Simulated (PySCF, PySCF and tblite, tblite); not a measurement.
# C10H12: a path driven as a shift of bonds, and NMR exchange, part 3 of 3

PySCF and tblite. Atoms count from 0. Earlier steps stand in the parts before.

## (14) Shieldings, end: OPBE/pcSseg-1

The job: settings as JSON, then the geometry in Å.

```
{"job": {"kind": "nmr", "xc": "OPBE", "basis": "pcSseg-1", "pop": false}, "charge": 0, "multiplicity": 1}
C     -2.827093    -0.203274    -0.350659
C     -1.747537     0.466562     0.035326
C     -1.841513     1.736144     0.829370
C     -0.386447    -0.007590    -0.290452
C     -0.083679    -1.315755    -0.194863
C      1.241303    -1.851665    -0.630318
C      2.185150    -1.358097     0.420384
C      2.508445    -0.062462     0.495654
C      1.894212     0.966823    -0.296817
C      0.595102     0.988451    -0.658809
H     -2.759317    -1.098569    -0.944204
H     -3.819828     0.130052    -0.097780
H     -1.540753     2.590783     0.224338
H     -1.176955     1.691107     1.691153
H     -2.859877     1.900256     1.172707
H     -0.802305    -2.008406     0.219260
H      1.235656    -2.938273    -0.689888
H      2.600247    -2.075371     1.113979
H      3.267612     0.261837     1.196052
H      2.503612     1.836859    -0.509329
H      1.515188    -1.430992    -1.602661
H      0.216278     1.870211    -1.160130
```

Output:

```text
coarse grid: 18304 points
cycle   1  E = -387.8663715248  dE =  1.152e+00  |g| = 6.114e-01  |ddm| = 4.495e+00
cycle   2  E = -387.7872865018  dE =  7.909e-02  |g| = 8.199e-01  |ddm| = 1.686e+00
cycle   3  E = -387.9744211856  dE = -1.871e-01  |g| = 9.880e-02  |ddm| = 1.100e+00
cycle   4  E = -387.9749031857  dE = -4.820e-04  |g| = 8.724e-02  |ddm| = 1.898e-01
cycle   5  E = -387.9770237994  dE = -2.121e-03  |g| = 1.430e-02  |ddm| = 9.495e-02
cycle   6  E = -387.9770699636  dE = -4.616e-05  |g| = 5.821e-03  |ddm| = 2.197e-02
cycle   7  E = -387.9770781129  dE = -8.149e-06  |g| = 1.386e-03  |ddm| = 6.931e-03
final grid: 176544 points
cycle   8  E = -387.9987758886  dE = -2.958e-04  |g| = 1.208e-02  |ddm| = 1.003e-01
cycle   9  E = -387.9987231220  dE =  5.277e-05  |g| = 1.845e-02  |ddm| = 3.690e-02
cycle  10  E = -387.9988134493  dE = -9.033e-05  |g| = 4.274e-03  |ddm| = 2.213e-02
cycle  11  E = -387.9988182874  dE = -4.838e-06  |g| = 1.043e-03  |ddm| = 4.736e-03
cycle  12  E = -387.9988184389  dE = -1.515e-07  |g| = 7.062e-04  |ddm| = 1.612e-03
cycle  13  E = -387.9988185744  dE = -1.355e-07  |g| = 2.108e-04  |ddm| = 9.153e-04
cycle  14  E = -387.9988185866  dE = -1.221e-08  |g| = 4.800e-05  |ddm| = 2.592e-04
cycle  15  E = -387.9988185872  dE = -5.488e-10  |g| = 1.373e-05  |ddm| = 6.626e-05
converged SCF energy = -387.9988185872

GIAO shielding tensors (ppm)
atom      isotropic    diamagn.    paramagn.     s11        s22        s33       span
  0 C       74.952     251.557    -176.605     -8.658     86.476    147.039    155.697
  1 C       40.793     259.189    -218.396    -67.808     33.727    156.459    224.267
  2 C      160.882     247.084     -86.202    144.705    154.562    183.380     38.675
  3 C       49.241     260.202    -210.960    -37.910     36.139    149.495    187.405
  4 C       76.134     253.689    -177.555     22.500     62.227    143.675    121.176
  5 C      154.654     251.221     -96.567    132.212    163.547    168.203     35.991
  6 C       69.796     256.208    -186.412      0.080     46.246    163.060    162.980
  7 C       63.356     252.299    -188.943    -34.985     65.591    159.463    194.448
  8 C       57.714     253.467    -195.753    -45.877     54.169    164.849    210.727
  9 C       57.733     252.665    -194.932    -41.621     50.963    163.858    205.479
 10 H       26.267      33.034      -6.767     23.122     24.868     30.812      7.689
 11 H       26.532      30.191      -3.658     24.650     24.812     30.136      5.485
 12 H       29.460      29.415       0.045     25.213     29.024     34.142      8.929
 13 H       29.995      30.223      -0.228     25.858     30.145     33.982      8.124
 14 H       29.785      28.954       0.831     25.551     28.521     35.284      9.733
 15 H       26.203      35.930      -9.727     20.390     28.665     29.555      9.166
 16 H       28.606      31.137      -2.531     23.150     27.287     35.382     12.233
 17 H       26.088      31.019      -4.931     21.407     26.750     30.107      8.700
 18 H       25.074      29.719      -4.645     22.438     25.442     27.341      4.903
 19 H       24.543      30.542      -5.999     21.874     24.779     26.976      5.102
 20 H       30.371      30.951      -0.580     26.103     26.284     38.726     12.623
 21 H       24.529      33.482      -8.953     21.563     23.976     28.048      6.485
```

Wall time 55 s (1 thread of Arm Neoverse V2, shared host); peak memory 0.82 GiB.

Key values: HOMO -5.39 eV, LUMO -1.63 eV; dipole 0.42 D.

## (15) Second level: OPBE/pcSseg-1 + D3(BJ)

The job: settings as JSON, then the geometry in Å.

```
{"job": {"smiles": "C=C(C)C1=CC=CC=CC1", "charge": 0, "mult": 1, "motion": "shift", "what": "shift on cycloheptatriene", "atoms": [20, 9, 5], "drives": [{"terms": [["d", [20, 9], 1], ["d", [20, 5], -1]], "neg": true, "n": 14}], "study": "path", "level": {"kind": "nmr", "xc": "OPBE", "basis": "pcSseg-1", "wide": true}, "fields": [60, 500, 800], "first": 3, "seed": 434, "kind": "pathvar"}, "charge": 0, "multiplicity": 1}
C     -2.832493    -0.238466    -0.186870
C     -1.689974     0.419007    -0.007977
C     -1.678473     1.823290     0.527348
C     -0.387898    -0.176211    -0.323373
C     -0.116829    -1.476293    -0.084678
C      1.173603    -2.087560    -0.181469
C      2.348321    -1.485508     0.116292
C      2.478177    -0.129298     0.564641
C      1.685984     0.874450     0.167952
C      0.692614     0.679647    -0.928662
H     -2.863754    -1.229296    -0.604934
H     -3.782245     0.205832     0.058654
H     -1.481459     2.539921    -0.269725
H     -0.903977     1.936692     1.283820
H     -2.641678     2.067315     0.968098
H     -0.917133    -2.122382     0.252253
H      1.179905    -3.155363    -0.364803
H      3.243395    -2.093775     0.154995
H      3.263751     0.063015     1.284469
H      1.757673     1.850450     0.627325
H      1.156035     0.128994    -1.752717
H      0.306043     1.624926    -1.301488
```

Output:

```text
stationary points (kcal/mol above the start)
  n  kind          group   xTB      DFT    lowest mode
  0  minimum      C1       0.00     0.00      44.8
  1  saddle       C1      30.25    30.98   -1428.9
  2  minimum      C1       1.61     2.12      42.7

GFN2-xTB energies: T/K, barrier G, reaction G (kcal/mol), k forward, k back (1/s)
 150.00    27.25     1.43   6.14e-28   7.33e-26
 200.00    27.32     1.40   5.85e-18   1.99e-16
 250.00    27.40     1.38   5.75e-12   9.16e-11
 298.15    27.50     1.35   4.32e-08   4.19e-07
 350.00    27.61     1.31   4.17e-05   0.000276
 400.00    27.73     1.28    0.00587     0.0294
 500.00    27.98     1.21       6.11       20.7

PBE0/pcSseg-1 + D3(BJ) energies: T/K, barrier G, reaction G (kcal/mol), k forward, k back (1/s)
 150.00    33.97     1.39      1e-37   1.07e-35
 200.00    34.04     1.37   2.67e-25   8.39e-24
 250.00    34.12     1.34   7.71e-18   1.15e-16
 298.15    34.22     1.31   5.14e-13   4.73e-12
 350.00    34.33     1.28   2.66e-09   1.68e-08
 400.00    34.45     1.25   1.25e-06   6.04e-06
 500.00    34.70     1.18    0.00707     0.0232

OPBE/pcSseg-1 + D3(BJ) energies: T/K, barrier G, reaction G (kcal/mol), k forward, k back (1/s)
 150.00    27.97     1.94   5.48e-29   3.68e-26
 200.00    28.04     1.92   9.55e-19   1.19e-16
 250.00    28.13     1.89   1.35e-12   6.06e-11
 298.15    28.22     1.86   1.28e-08   2.96e-07
 350.00    28.33     1.83   1.48e-05   0.000205
 400.00    28.45     1.80    0.00237     0.0227
 500.00    28.70     1.73       2.96       16.9
```

Run time: 4.9 min. Hardware: 1 thread of Arm Neoverse V2, shared host; peak memory 1.1 GiB. This counts the runs that the step sums up.

Barriers by level (kcal/mol; entropies in cal/(mol K)). Zero-point and thermal terms come from xTB in every row. ΔG‡ leaves symmetry out; the rate counts one path; effective ΔG‡, where given, is the barrier that would give that rate by Eyring's equation alone:

| level | ΔE‡ | with zero-point | ΔH‡ | ΔS‡ | ΔG‡ (298 K) | ΔE of reaction | k at 298 K (1/s) | effective ΔG‡ |
| --- | --- | --- | --- | --- | --- | --- | --- | --- |
| GFN2-xTB | 30.25 | 27.18 | 26.81 | -2.3 | 27.50 | 1.61 | 4.3e-08 | 27.50 |
| PBE0/pcSseg-1 + D3(BJ) | 36.97 | 33.89 | 33.53 | -2.3 | 34.22 | 1.58 | 5.1e-13 | 34.22 |
| OPBE/pcSseg-1 + D3(BJ) | 30.97 | 27.90 | 27.53 | -2.3 | 28.22 | 2.12 | 1.3e-08 | 28.22 |

## (16) Summary of results

What follows sums up all 3 parts.

| quantity | value |
| --- | --- |
| barrier (PBE0/pcSseg-1 + D3(BJ)) | ΔE‡ 37.0, ΔG‡(298 K) 34.2 kcal/mol |
| barrier (GFN2-xTB) | ΔE‡ 30.2 kcal/mol |
| rate at 298 K | 5.1e-13 s⁻¹ |
| end of the path | 1.6 kcal/mol from the start |

**Reading.** DFT puts the top 37.0 kcal/mol above the start (xTB: 30.2); the rate from the DFT barrier is 5.1e-13 s⁻¹ at 298 K. An error of 1.4 kcal/mol changes that rate tenfold. The moving atom is hydrogen and the barrier is narrow, so tunnelling, which is left out, should speed the exchange. OPBE/pcSseg-1 + D3(BJ) moves the barrier from 37.0 to 31.0 kcal/mol.
